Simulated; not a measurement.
# BePd3: a trial structure relaxed

Where does this trial cell of BePd3 go when cell and atoms are let free?

Method: DFT PBE, scalar-relativistic, plane waves, PAW.

2 further runs of the same task are left out: 1 that didn't finish, 1 set aside as unsound or not needed.

### 1 The system as given

Symmetry: Fm-3m, No. 225, cubic system. The conventional cell has a = 6.180 Å, b = 6.180 Å, c = 6.180 Å, α = 90.00°, β = 90.00°, γ = 90.00°. Be (site symmetry m-3m) is surrounded by 8 Pd at 2.68 Å. Pd (site symmetry m-3m) is surrounded by 8 Pd at 2.68 Å. Pd (site symmetry -43m) has 4 Be at 2.68 Å and 4 Pd at 2.68 Å as nearest neighbours.

Structure file:

```cif
data_structure
_symmetry_space_group_name_H-M 'P 1'
_symmetry_Int_Tables_number 1
_cell_length_a 4.3701
_cell_length_b 4.3701
_cell_length_c 4.3701
_cell_angle_alpha 60.000
_cell_angle_beta 60.000
_cell_angle_gamma 60.000
_cell_volume 59.01
loop_
_atom_site_label
_atom_site_type_symbol
_atom_site_fract_x
_atom_site_fract_y
_atom_site_fract_z
_atom_site_occupancy
Be1 Be 0.00000 0.00000 0.00000 1
Pd1 Pd 0.50000 0.50000 0.50000 1
Pd2 Pd 0.25000 0.25000 0.25000 1
Pd3 Pd 0.75000 0.75000 0.75000 1
```

Recipe of the guess: random cell by space group and Wyckoff sites (Fm-3m, No. 225). Its size is a rough estimate.

### 2 A first look at the guess

Input file input.yaml:

```yaml
crystal:
  lattice:
    - [0.0, 3.09009826, 3.09009826]
    - [3.09009826, 0.0, 3.09009826]
    - [3.09009826, 3.09009826, 0.0]
  atoms:
    - { symbol: Be, position: [0.0, 0.0, 0.0] }
    - { symbol: Pd, position: [0.5, 0.5, 0.5] }
    - { symbol: Pd, position: [0.25, 0.25, 0.25] }
    - { symbol: Pd, position: [0.75, 0.75, 0.75] }
basis:
  ecutwfc: 420
kpoints:
  mp_grid: { grid: [6, 6, 6] }
hamiltonian:
  xc: pbe
scf:
  occupations: { method: gaussian, width: 0.1 }
  lower_state_search: "off"
output:
  forces: true
  stress: true
  eigenvalues: true
```

Command:

```sh
> dft run input.yaml --threads 1 --pin off --max-ram 2560MiB --backend cpu --events-out ev --progress --plain --runs-dir out
```

Standard output (excerpt; [...] marks lines left out):

```text
Warning: RAYON_NUM_THREADS=1 ignored (pool sized by the plan → 1); use --threads N
[...]
Pseudopotentials: kind: paw
Pseudopotential: Be, paw, valence charge 2, recommended cutoff 420 eV (normal), Be.paw
Pseudopotential: Pd, paw, valence charge 18, recommended cutoff 420 eV (normal), Pd.paw
Functional definition: PBE
[...]
Crystal: 4 atoms, lattice volume = 59.013 Å³
Basis set: ecut = 420 eV, 1139 PW (Γ), exchange–correlation on 60×60×60 points (8 copies of the dense FFT grid, shifted against one another)
Bands: 34, of which v1, the nominal top of the filled ones, is band 28 counted from 1 (27 counted from 0)
Symmetry: 48 space group operations
Space group: Fm-3m (ITA 225), of the structure as read, at distance tolerance 3.9e-5 Å
k-points: 16 of 216
[...]
SCF iter   1: F=—  HF=-21011.777986 eV  |F-HF|=—  |Δ(HF+E_count)|=         —  Δρ=4.08e-3  dr2=4.64e-3  ethr=1.77e-3  ⟨swp⟩=5.2  Hψ=2100  notcnv=0  defer=1
[...]
SCF iter   6: F=-21011.778555 eV  HF=-21011.778555 eV  |F-HF|=1.69e-9  |Δ(HF+E_count)|=   7.87e-8  Δρ=2.07e-6  dr2=2.63e-9  ethr=1.79e-10  ⟨swp⟩=6.8  Hψ=2043  notcnv=0
[...]
SCF converged after 6 iterations
Free energy (F): -21011.778555 eV
[...]
E sigma→0 (E₀):  -21011.773308 eV
Entropy (-TS):   -0.010494 eV (-2.623 meV/atom)
Fermi energy:    15.465597 eV
[...]
--- Forces (eV/Å), atoms counted from 1 ---
  atom   1  Be    -0.00000000     0.00000000    -0.00000000
  atom   2  Pd     0.00000000    -0.00000000    -0.00000000
  atom   3  Pd    -0.00000000     0.00000000     0.00000000
  atom   4  Pd     0.00000000    -0.00000000     0.00000000
[...]
--- Stress (GPa, compression-positive) ---
       -7.514246       0.000000      -0.000000
       -0.000000      -7.514246      -0.000000
        0.000000       0.000000      -7.514246
  P = ⅓ Tr σ = -7.5142 GPa (-75.142 kbar)
--- Band table (eV; the first three rows and the last of 16) ---
[...]
```

It took 1.5 s on 1 thread of Arm Neoverse V1, shared host; peak memory 0.3 GiB.

Read-out: pressure -7.5 GPa, largest force 0.00 eV/Å, gap on this mesh none (metal). A guess like this is first relaxed loosely on the coarse mesh.

### 3 Rough relaxation on the coarse mesh

Changes to input.yaml since step 2:

```diff
@@ -23 +23,6 @@
   eigenvalues: true
+relax:
+  adjacent_minimum: "off"
+  f_tol: 0.04
+  max_steps: 70
+  cell: { stress_tol: 0.4 }
```

Command:

```sh
> dft run input.yaml --threads 1 --pin off --max-ram 2560MiB --backend cpu --events-out ev --progress --plain --runs-dir out
```

Standard output:

```text
Warning: RAYON_NUM_THREADS=1 ignored (pool sized by the plan → 1); use --threads N
Engine: dft, aarch64-unknown-linux-gnu
[... 4 set-up lines as earlier in the session ...]
  parameter kappa = 0.804
  parameter beta = 0.06672455060314922
  exchange = pbe_x(kappa = kappa, mu = beta*pi^2/3)
  correlation = pbe_c(beta = beta)
Crystal: 4 atoms, lattice volume = 59.013 Å³
Basis set: ecut = 420 eV, 1139 PW (Γ), exchange–correlation on 60×60×60 points (8 copies of the dense FFT grid, shifted against one another)
Bands: 34, of which v1, the nominal top of the filled ones, is band 28 counted from 1 (27 counted from 0)
[... 2 set-up lines as earlier in the session ...]
k-points: 16 of 216
Non-local potential: Be, projectors of the file, l = 0: 2, l = 1: 2, l = 2: 1
Non-local potential: Pd, projectors of the file, l = 0: 2, l = 1: 2, l = 2: 2, l = 3: 1
PAW form: soft (Blöchl's): semilocal exchange-correlation on the pseudo side does not see the compensation charge
PAW one-centre angular grid: Be, 110 points (default); XC on 64 Gauss nodes
PAW one-centre angular grid: Pd, 590 points (default); XC on 64 Gauss nodes
Initial density: superposition of atomic densities (neutral atoms: chi_scale 0, normalization atom), corrected by the library's trained network
Initial wavefunctions: pseudopotential atomic-orbital guess
Functional: x = pbe(κ = 0.804, μ = 0.2195149727645171), c = pbe(β = 0.06672455060314922)
SCF iter   1: F=—  HF=-21011.777986 eV  |F-HF|=—  |Δ(HF+E_count)|=         —  Δρ=4.08e-3  dr2=4.64e-3  ethr=1.77e-3  ⟨swp⟩=5.2  Hψ=2100  notcnv=0  defer=1
preconditioner: auto → none  [insulator: Δε(μ)=0.213 eV  Ē_g=7.257 eV  σ=0.100 eV  W_gap=0.72  n_scr=14 (ndim 8)  ℏωp=27.3 eV  f_vac=0.000  D(μ)=2.10/eV (n_scr^D=14)  ε∞_Penn≈15.2]
SCF iter   2: F=—  HF=-21011.778444 eV  |F-HF|=—  |Δ(HF+E_count)|=   4.59e-4  Δρ=2.02e-3  dr2=8.35e-4  ethr=8.29e-6  ⟨swp⟩=1.4  Hψ=719  notcnv=0  defer=1
SCF iter   3: F=—  HF=-21011.778534 eV  |F-HF|=—  |Δ(HF+E_count)|=   8.98e-5  Δρ=4.99e-4  dr2=9.34e-5  ethr=1.49e-6  ⟨swp⟩=2.1  Hψ=702  notcnv=0  defer=2
SCF iter   4: F=—  HF=-21011.778555 eV  |F-HF|=—  |Δ(HF+E_count)|=   2.11e-5  Δρ=9.60e-5  dr2=6.54e-6  ethr=1.67e-7  ⟨swp⟩=2.5  Hψ=783  notcnv=0  defer=2
SCF iter   5: F=—  HF=-21011.778555 eV  |F-HF|=—  |Δ(HF+E_count)|=   2.06e-7  Δρ=3.02e-5  dr2=6.81e-7  ethr=1.17e-8  ⟨swp⟩=1.4  Hψ=528  notcnv=0  defer=2
SCF iter   6: F=-21011.778555 eV  HF=-21011.778555 eV  |F-HF|=1.69e-9  |Δ(HF+E_count)|=   7.87e-8  Δρ=2.07e-6  dr2=2.63e-9  ethr=1.79e-10  ⟨swp⟩=6.8  Hψ=2043  notcnv=0
SCF 1 converged in 6 iterations: F = -21011.778555 eV  dr2 = 2.63e-9
relax step   1: F+E_penalty+E_count = -21011.77855512 eV  Δ(F+E_penalty+E_count) = +0.000e0 eV  max|allowed force component| = 3.238e-17 eV/Å  Δτ_max = 0.0000 Å  P = -7.514 GPa  Ω = 59.013 Å³  (6 SCF iters, dr2 threshold 1.00e-7 eV, accepted)
Crystal: 4 atoms, lattice volume = 53.389 Å³
Basis set: ecut = 420 eV, 1037 PW (Γ), exchange–correlation on 60×60×60 points (8 copies of the dense FFT grid, shifted against one another)
Initial density: handed on by an earlier stage of this run
Initial wavefunctions: those handed on with the density
iter 1 solved again at ethr=5.79e-4 eV; its pass at ethr=3.10e-3 eV (dr2=3.24e-1 eV) is discarded
SCF iter   1: F=—  HF=-21011.867112 eV  |F-HF|=—  |Δ(HF+E_count)|=         —  Δρ=1.92e-2  dr2=3.28e-1  ethr=5.79e-4  ⟨swp⟩=1.2  Hψ=2425  notcnv=0
preconditioner: auto → none  [insulator: Δε(μ)=0.176 eV  Ē_g=7.937 eV  σ=0.100 eV  W_gap=0.59  n_scr=14 (ndim 8)  ℏωp=28.7 eV  f_vac=0.000  D(μ)=1.30/eV (n_scr^D=8)  ε∞_Penn≈14.1]
SCF iter   2: F=—  HF=-21011.798151 eV  |F-HF|=—  |Δ(HF+E_count)|=   6.90e-2  Δρ=4.61e-3  dr2=1.26e-2  ethr=5.79e-4  ⟨swp⟩=2.1  Hψ=696  notcnv=0
SCF iter   3: F=—  HF=-21011.795665 eV  |F-HF|=—  |Δ(HF+E_count)|=   2.49e-3  Δρ=1.28e-3  dr2=6.65e-4  ethr=2.25e-5  ⟨swp⟩=1.2  Hψ=678  notcnv=0  defer=1
SCF iter   4: F=—  HF=-21011.795656 eV  |F-HF|=—  |Δ(HF+E_count)|=   9.34e-6  Δρ=2.32e-4  dr2=1.16e-5  ethr=1.19e-6  ⟨swp⟩=2.1  Hψ=701  notcnv=0  defer=1
SCF iter   5: F=—  HF=-21011.795654 eV  |F-HF|=—  |Δ(HF+E_count)|=   1.10e-6  Δρ=2.83e-5  dr2=2.72e-7  ethr=2.07e-8  ⟨swp⟩=2.1  Hψ=937  notcnv=0  defer=1
SCF iter   6: F=-21011.795654 eV  HF=-21011.795654 eV  |F-HF|=3.56e-9  |Δ(HF+E_count)|=   3.24e-8  Δρ=7.55e-6  dr2=8.09e-9  ethr=4.86e-10  ⟨swp⟩=4.3  Hψ=2033  notcnv=0
SCF 2 converged in 6 iterations: F = -21011.795654 eV  dr2 = 8.09e-9
relax step   2: F+E_penalty+E_count = -21011.79565446 eV  Δ(F+E_penalty+E_count) = -1.710e-2 eV  max|allowed force component| = 9.714e-17 eV/Å  Δτ_max = 0.0000 Å  P = +8.262 GPa  Ω = 53.389 Å³  energy of the carried Pulay correction = +2.057e-3 eV  (6 SCF iters, dr2 threshold 4.00e-7 eV, accepted)
Crystal: 4 atoms, lattice volume = 56.193 Å³
Basis set: ecut = 420 eV, 1067 PW (Γ), exchange–correlation on 60×60×60 points (8 copies of the dense FFT grid, shifted against one another)
iter 1 solved again at ethr=1.70e-4 eV; its pass at ethr=3.10e-3 eV (dr2=9.52e-2 eV) is discarded
SCF iter   1: F=—  HF=-21011.876894 eV  |F-HF|=—  |Δ(HF+E_count)|=         —  Δρ=9.96e-3  dr2=9.59e-2  ethr=1.70e-4  ⟨swp⟩=1.1  Hψ=2598  notcnv=0
preconditioner: auto → none  [insulator: Δε(μ)=0.229 eV  Ē_g=7.702 eV  σ=0.100 eV  W_gap=0.66  n_scr=14 (ndim 8)  ℏωp=28.0 eV  f_vac=0.000  D(μ)=2.01/eV (n_scr^D=14)  ε∞_Penn≈14.2]
SCF iter   2: F=—  HF=-21011.856833 eV  |F-HF|=—  |Δ(HF+E_count)|=   2.01e-2  Δρ=2.54e-3  dr2=4.70e-3  ethr=1.70e-4  ⟨swp⟩=2.0  Hψ=631  notcnv=0
SCF iter   3: F=—  HF=-21011.855790 eV  |F-HF|=—  |Δ(HF+E_count)|=   1.04e-3  Δρ=6.24e-4  dr2=1.86e-4  ethr=8.40e-6  ⟨swp⟩=1.9  Hψ=647  notcnv=0
SCF iter   4: F=—  HF=-21011.855800 eV  |F-HF|=—  |Δ(HF+E_count)|=   9.56e-6  Δρ=1.61e-4  dr2=6.28e-6  ethr=3.32e-7  ⟨swp⟩=1.8  Hψ=654  notcnv=0
iter 5 did not close the SCF: its close was put off for the readings that it lacked (scf_convergence_deferred on its scf_iter line)
SCF iter   5: F=-21011.855802 eV  HF=-21011.855802 eV  |F-HF|=1.47e-7  |Δ(HF+E_count)|=   2.71e-6  Δρ=1.90e-5  dr2=1.97e-7  ethr=1.12e-8  ⟨swp⟩=2.4  Hψ=955  notcnv=0
SCF iter   6: F=-21011.855802 eV  HF=-21011.855802 eV  |F-HF|=4.69e-10  |Δ(HF+E_count)|=   1.57e-8  Δρ=4.56e-6  dr2=4.76e-9  ethr=3.52e-10  ⟨swp⟩=2.1  Hψ=1745  notcnv=0
SCF 3 converged in 6 iterations: F = -21011.855802 eV  dr2 = 4.76e-9
relax step   3: F+E_penalty+E_count = -21011.85580224 eV  Δ(F+E_penalty+E_count) = -6.015e-2 eV  max|allowed force component| = 1.064e-16 eV/Å  Δτ_max = 0.0000 Å  P = -0.807 GPa  Ω = 56.193 Å³  energy of the carried Pulay correction = +1.006e-3 eV  (6 SCF iters, dr2 threshold 4.00e-7 eV, accepted)
Crystal: 4 atoms, lattice volume = 55.932 Å³
iter 1 solved again at ethr=1.26e-6 eV; its pass at ethr=3.10e-3 eV (dr2=7.04e-4 eV) is discarded
SCF iter   1: F=—  HF=-21011.856784 eV  |F-HF|=—  |Δ(HF+E_count)|=         —  Δρ=9.19e-4  dr2=7.97e-4  ethr=1.26e-6  ⟨swp⟩=2.9  Hψ=2335  notcnv=0
preconditioner: auto → Kerker (q_TF=auto, 2.729 Å⁻¹)  [metal: Δε(μ)=0.072 eV  Ē_g=7.687 eV  σ=0.100 eV  W_gap=0.35  n_scr=14 (ndim 8)  ℏωp=28.1 eV  f_vac=0.000  D(μ)=1.89/eV (n_scr^D=14)]
SCF iter   2: F=—  HF=-21011.856663 eV  |F-HF|=—  |Δ(HF+E_count)|=   1.20e-4  Δρ=4.56e-4  dr2=2.22e-4  ethr=1.26e-6  ⟨swp⟩=1.0  Hψ=544  notcnv=0
SCF iter   3: F=—  HF=-21011.856624 eV  |F-HF|=—  |Δ(HF+E_count)|=   3.94e-5  Δρ=1.04e-4  dr2=1.39e-5  ethr=3.96e-7  ⟨swp⟩=1.2  Hψ=547  notcnv=0
SCF iter   4: F=—  HF=-21011.856620 eV  |F-HF|=—  |Δ(HF+E_count)|=   3.63e-6  Δρ=2.78e-5  dr2=4.36e-7  ethr=2.49e-8  ⟨swp⟩=1.9  Hψ=636  notcnv=0
iter 5 did not close the SCF: its close was put off for the readings that it lacked (scf_convergence_deferred on its scf_iter line)
SCF iter   5: F=-21011.856620 eV  HF=-21011.856620 eV  |F-HF|=1.46e-10  |Δ(HF+E_count)|=   1.16e-7  Δρ=5.34e-6  dr2=1.03e-8  ethr=7.78e-10  ⟨swp⟩=2.1  Hψ=747  notcnv=0
SCF iter   6: F=-21011.856620 eV  HF=-21011.856620 eV  |F-HF|=3.64e-11  |Δ(HF+E_count)|=  8.22e-10  Δρ=9.17e-7  dr2=3.33e-10  ethr=1.85e-11  ⟨swp⟩=1.0  Hψ=1437  notcnv=0
SCF 4 converged in 6 iterations: F = -21011.856620 eV  dr2 = 3.33e-10
relax step   4: F+E_penalty+E_count = -21011.85662009 eV  Δ(F+E_penalty+E_count) = -8.179e-4 eV  max|allowed force component| = 1.180e-16 eV/Å  Δτ_max = 0.0000 Å  P = -0.074 GPa  Ω = 55.932 Å³  energy of the carried Pulay correction = +1.102e-3 eV  (6 SCF iters, dr2 threshold 4.00e-7 eV, accepted)
Initial wavefunctions: pseudopotential atomic-orbital guess (no wavefunctions were taken with the density)
iter 1 solved again at ethr=5.33e-7 eV; its pass at ethr=3.10e-3 eV (dr2=2.98e-4 eV) is discarded
SCF iter   1: F=—  HF=-21011.855290 eV  |F-HF|=—  |Δ(HF+E_count)|=         —  Δρ=1.39e-4  dr2=1.95e-6  ethr=5.33e-7  ⟨swp⟩=2.4  Hψ=3173  notcnv=0
preconditioner: auto → none  [insulator: Δε(μ)=0.167 eV  Ē_g=7.658 eV  σ=0.100 eV  W_gap=0.50  n_scr=14 (ndim 8)  ℏωp=28.1 eV  f_vac=0.000  D(μ)=1.93/eV (n_scr^D=14)  ε∞_Penn≈14.5]
SCF iter   2: F=—  HF=-21011.855296 eV  |F-HF|=—  |Δ(HF+E_count)|=   5.47e-6  Δρ=6.34e-5  dr2=4.02e-7  ethr=3.47e-9  ⟨swp⟩=2.0  Hψ=982  notcnv=0
SCF iter   3: F=—  HF=-21011.855296 eV  |F-HF|=—  |Δ(HF+E_count)|=   2.78e-7  Δρ=1.20e-5  dr2=3.87e-8  ethr=7.18e-10  ⟨swp⟩=2.7  Hψ=974  notcnv=0
iter 4 did not close the SCF: its close was put off for the readings that it lacked (scf_convergence_deferred on its scf_iter line)
SCF iter   4: F=-21011.855296 eV  HF=-21011.855296 eV  |F-HF|=7.68e-10  |Δ(HF+E_count)|=   9.37e-9  Δρ=2.58e-6  dr2=1.65e-9  ethr=6.92e-11  ⟨swp⟩=2.4  Hψ=848  notcnv=0
iter 5 did not close the SCF: its close was put off for the readings that it lacked (scf_convergence_deferred on its scf_iter line)
SCF iter   5: F=-21011.855296 eV  HF=-21011.855296 eV  |F-HF|=0.00e0  |Δ(HF+E_count)|=   1.33e-9  Δρ=2.47e-7  dr2=1.61e-11  ethr=2.95e-12  ⟨swp⟩=2.6  Hψ=910  notcnv=0
SCF iter   6: F=-21011.855296 eV  HF=-21011.855296 eV  |F-HF|=0.00e0  |Δ(HF+E_count)|=  7.28e-12  Δρ=4.72e-8  dr2=1.15e-12  ethr=1.00e-12  ⟨swp⟩=1.1  Hψ=1153  notcnv=0
SCF 5 converged in 6 iterations: F = -21011.855296 eV  dr2 = 1.15e-12
relax step   5: F+E_penalty+E_count = -21011.85529595 eV  Δ(F+E_penalty+E_count) = +1.324e-3 eV  max|allowed force component| = 1.041e-16 eV/Å  Δτ_max = 0.0000 Å  P = -0.047 GPa  Ω = 55.932 Å³  stress off target by 4.73e-2 GPa  SCF on the basis re-selected at this cell (its energy is not comparable with the rows above)  (6 SCF iters)
basis re-selected at this cell: Δ(F+E_penalty+E_count) = +1.324e-3 eV, ΔP = +0.027 GPa vs the last step (what re-selecting the basis moved, of the pressure what is left beyond the Pulay correction that the steps carried, after the strain that the cell walked since its last selection, with what the two solves' SCF thresholds leave and, on support functions, any second-order correction that the steps lacked; it is no measure of the basis error at this ecutwfc). This SCF's stress stands 4.73e-2 GPa from its target on what of the cell is left free (relax.cell.stress_tol is 4.00e-1 GPa) and its largest allowed force component is 1.04e-16 eV/Å (relax.f_tol is 4.00e-2 eV/Å): within both
SCF converged after 6 iterations
Free energy (F): -21011.855296 eV
Harris-Foulkes:  -21011.855296 eV  (|F-HF|=0.00e0)
Internal energy: -21011.845638 eV  (E = F + TS)
E sigma→0 (E₀):  -21011.850467 eV
Entropy (-TS):   -0.009658 eV (-2.415 meV/atom)
Fermi energy:    16.618025 eV
--- Per-component energies (eV) ---
  E_band       = -554.182966
  E_kinetic    = 1559.698784
  E_local      = -6444.372243  (includes V_loc(G=0)·N_el)
  E_nonlocal   = 655.738076
  E_hartree    = 2660.197538
  E_xc         = -525.096042
  E_vxc        = -654.841310  (∫ρ·V_xc dr)
  E_paw        = -11310.788406  (= ΣΔE_a)
  E_vpaw       = -990.801942  (= ΣTr[D̂ρ^β])
  E_aug_tail   = 0.000593  (compensation charges beyond the density's cutoff)
  E_ewald      = -7607.223937
  E_smearing   = -0.009658  (= −TS)
  E_closure    = -0.000000  (closes the sum)
  Σ components = -21011.855296   (vs F -21011.855296, Δ=0.00e0)
--- Forces (eV/Å), atoms counted from 1 ---
  atom   1  Be     0.00000000    -0.00000000     0.00000000
  atom   2  Pd     0.00000000    -0.00000000    -0.00000000
  atom   3  Pd     0.00000000     0.00000000    -0.00000000
  atom   4  Pd    -0.00000000    -0.00000000     0.00000000
  max |Σ_I F_I| component: 5.55e-17 eV/Å
--- Stress (GPa, compression-positive) ---
       -0.047268       0.000000      -0.000000
        0.000000      -0.047268       0.000000
       -0.000000       0.000000      -0.047268
  P = ⅓ Tr σ = -0.0473 GPa (-0.473 kbar)
--- Band table (eV; the first three rows and the last of 16) ---
  k-point 0: bands = ["-67.4448", "-67.4179", "-67.2614", "-33.2196", "-33.2196", "-33.2196", "-33.1920", "-33.1920", "-33.1920", "-32.9359", "-32.9359", "-32.9359", "9.0707", "12.0088", "12.0088", "12.5785", "12.5785", "12.5785", "13.3710", "13.3710", "13.3710", "15.8200", "15.8200", "15.8200", "15.9181", "15.9181", "16.0446", "16.0446", "22.0743", "22.0743", "22.0743", "22.6300", "24.5698", "24.5698"]
  k-point 1: bands = ["-67.4417", "-67.4188", "-67.2637", "-33.2422", "-33.2360", "-33.2360", "-33.1790", "-33.1790", "-33.1591", "-32.9470", "-32.9326", "-32.9326", "9.4425", "12.0580", "12.0580", "12.4131", "12.7419", "12.7419", "13.4010", "13.4010", "13.6018", "15.2315", "15.4131", "15.4131", "15.8684", "15.8684", "16.1801", "16.1801", "20.9103", "21.9993", "21.9993", "22.8962", "23.5996", "24.3180"]
  k-point 2: bands = ["-67.4343", "-67.4215", "-67.2685", "-33.2556", "-33.2556", "-33.2427", "-33.1661", "-33.1661", "-33.1470", "-32.9600", "-32.9259", "-32.9259", "10.4423", "12.2850", "12.2850", "12.3631", "12.8515", "12.8515", "13.2642", "13.6666", "13.6666", "14.7385", "14.7503", "14.7503", "15.7973", "15.7973", "16.1633", "16.1633", "18.2373", "21.9222", "21.9222", "22.7654", "23.6942", "23.6942"]
  k-point 15: bands = ["-67.4260", "-67.4236", "-67.2747", "-33.3136", "-33.2771", "-33.2031", "-33.1925", "-33.1233", "-33.1201", "-32.9768", "-32.9278", "-32.9118", "11.3282", "11.9876", "11.9968", "12.7833", "12.9722", "13.2474", "13.6411", "13.8815", "14.0887", "14.6631", "14.9251", "15.1454", "15.7058", "16.1523", "16.3828", "16.6203", "16.6878", "17.2127", "17.2201", "23.8871", "24.5817", "26.4647"]
--- Relaxed structure (4 steps of the walk, 4 accepted, 1 SCFs on fresh bases) ---
  F+E_penalty+E_count = -21011.85529595 eV   max|allowed force component| = 1.041e-16 eV/Å   (the final SCF, on the basis selected at the relaxed cell)
  cell:  # Å, volume = 55.9318 Å³
    - [-3.025377144531756e-34, 3.0353551815484208, 3.0353551815484208]
    - [3.0353551815484208, 3.4712221974101204e-34, 3.0353551815484208]
    - [3.0353551815484208, 3.0353551815484208, -1.4012273090462871e-34]
  atoms:
    - { symbol: Be, position: [-4.72722638135571e-34, 1.0016757395134492e-33, -9.433707912589775e-35] }
    - { symbol: Pd, position: [0.5, 0.5, 0.5] }
    - { symbol: Pd, position: [0.25, 0.25, 0.25] }
    - { symbol: Pd, position: [0.7500000000000001, 0.7500000000000001, 0.7500000000000001] }
```

Run time: 8.1 s. Hardware: 1 thread of Arm Neoverse V1, shared host; peak memory 0.32 GiB.

Step by step:

| step | E - E(step 1) (eV/cell) | largest force component (eV/Å) | pressure (GPa) | volume (Å³) |
| --- | --- | --- | --- | --- |
| 1 | 0.0000 | 0.0000 | -7.51 | 59.01 |
| 2 | -0.0171 | 0.0000 | 8.26 | 53.39 |
| 3 | -0.0772 | 0.0000 | -0.81 | 56.19 |
| 4 | -0.0781 | 0.0000 | -0.07 | 55.93 |
| 5 | -0.0767 | 0.0000 | -0.05 | 55.93 |

Step 1 is the start. Step 5 repeats the geometry before it on a plane-wave basis chosen anew for that cell, so its energy need not be comparable with the rows above.

Lengths and angles in the start's conventional setting:

|  | before | after | change |
| --- | --- | --- | --- |
| a (Å) | 6.180 | 6.071 | -1.8 % |
| b (Å) | 6.180 | 6.071 | -1.8 % |
| c (Å) | 6.180 | 6.071 | -1.8 % |
| volume (Å³/atom) | 14.75 | 13.98 | -5.2 % |
| shortest distance (Å) | 2.676 | 2.629 | -1.8 % |
| space group (0.01 Å) | Fm-3m | Fm-3m | same |

The run keeps the 48 symmetry operations of the start, so it could not have lowered the symmetry.

[end of part 1 of 2]
